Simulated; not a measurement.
What does this script print? It uses an electronic-structure code, Python API.

`run_cas.py`:
```python
# -*- coding: utf-8 -*-
"""Static correlation in BeO: natural occupations of an active space."""

import logging
import sys

import dft as az

logging.basicConfig(stream=sys.stdout, format="[%(levelname)s] %(message)s")
log = logging.getLogger("beo")
log.setLevel(logging.INFO)

BASIS = "cc-pVDZ"


def main():
    geometry_ang = [
        ("Be", (0.0, 0.0, 0.0)),
        ("O", (0.0, 0.0, 1.56)),
    ]
    system = az.Crystal.molecule()
    for symbol, xyz in geometry_ang:
        system = system.atom(symbol, xyz)

    job = system.calculation().basis(gaussian=BASIS).correlation(active_electrons=4, active_orbitals=4)
    for method in [None, "sc_nevpt2", "fic_mrcisd_q"]:
        r = (job if method is None else job.correlation(method)).run(threads=1, backend="cpu").report
        space = r["configurations"]
        state = space["states"][0]
        print(method or "casscf", f"total {r['free_energy_ev'] / 27.211386246:.6f} Ha, active-space state {state['energy']['hartree']:.6f} Ha, mean field {r['reference_energy_ev'] / 27.211386246:.6f} Ha")
        print("  determinants", state["n_determinants"], " natural occupations", [round(n, 3) for n in space["natural_occupations"]])


if __name__ == "__main__":
    main()
```

```console
$ python run_cas.py
casscf total -89.464975 Ha, active-space state -89.464975 Ha, mean field -89.366255 Ha
  determinants 36  natural occupations [1.983, 1.0, 1.0, 0.017]
sc_nevpt2 total -89.613511 Ha, active-space state -89.464967 Ha, mean field -89.366255 Ha
  determinants 36  natural occupations [1.983, 1.0, 1.0, 0.017]
fic_mrcisd_q total -89.629387 Ha, active-space state -89.464967 Ha, mean field -89.366255 Ha
  determinants 36  natural occupations [1.983, 1.0, 1.0, 0.017]
```

These settings explore the input space; basis and method may be short of convergence. The geometry is a force-field or estimated start, not a minimum of this method, and the basis set is short of its limit. The active space starts as a window about the frontier orbitals and is then optimised, not chosen by chemistry. The spin state was assumed, and another may lie lower. Wall time of the script: 2.2 s on 1 thread of Arm Neoverse V2 (shared host), peak memory 0.14 GiB.

(A comment or docstring line of the script was reworded after the run, the code is as it ran; lines on the test bed's own set-up are left out of the output.)
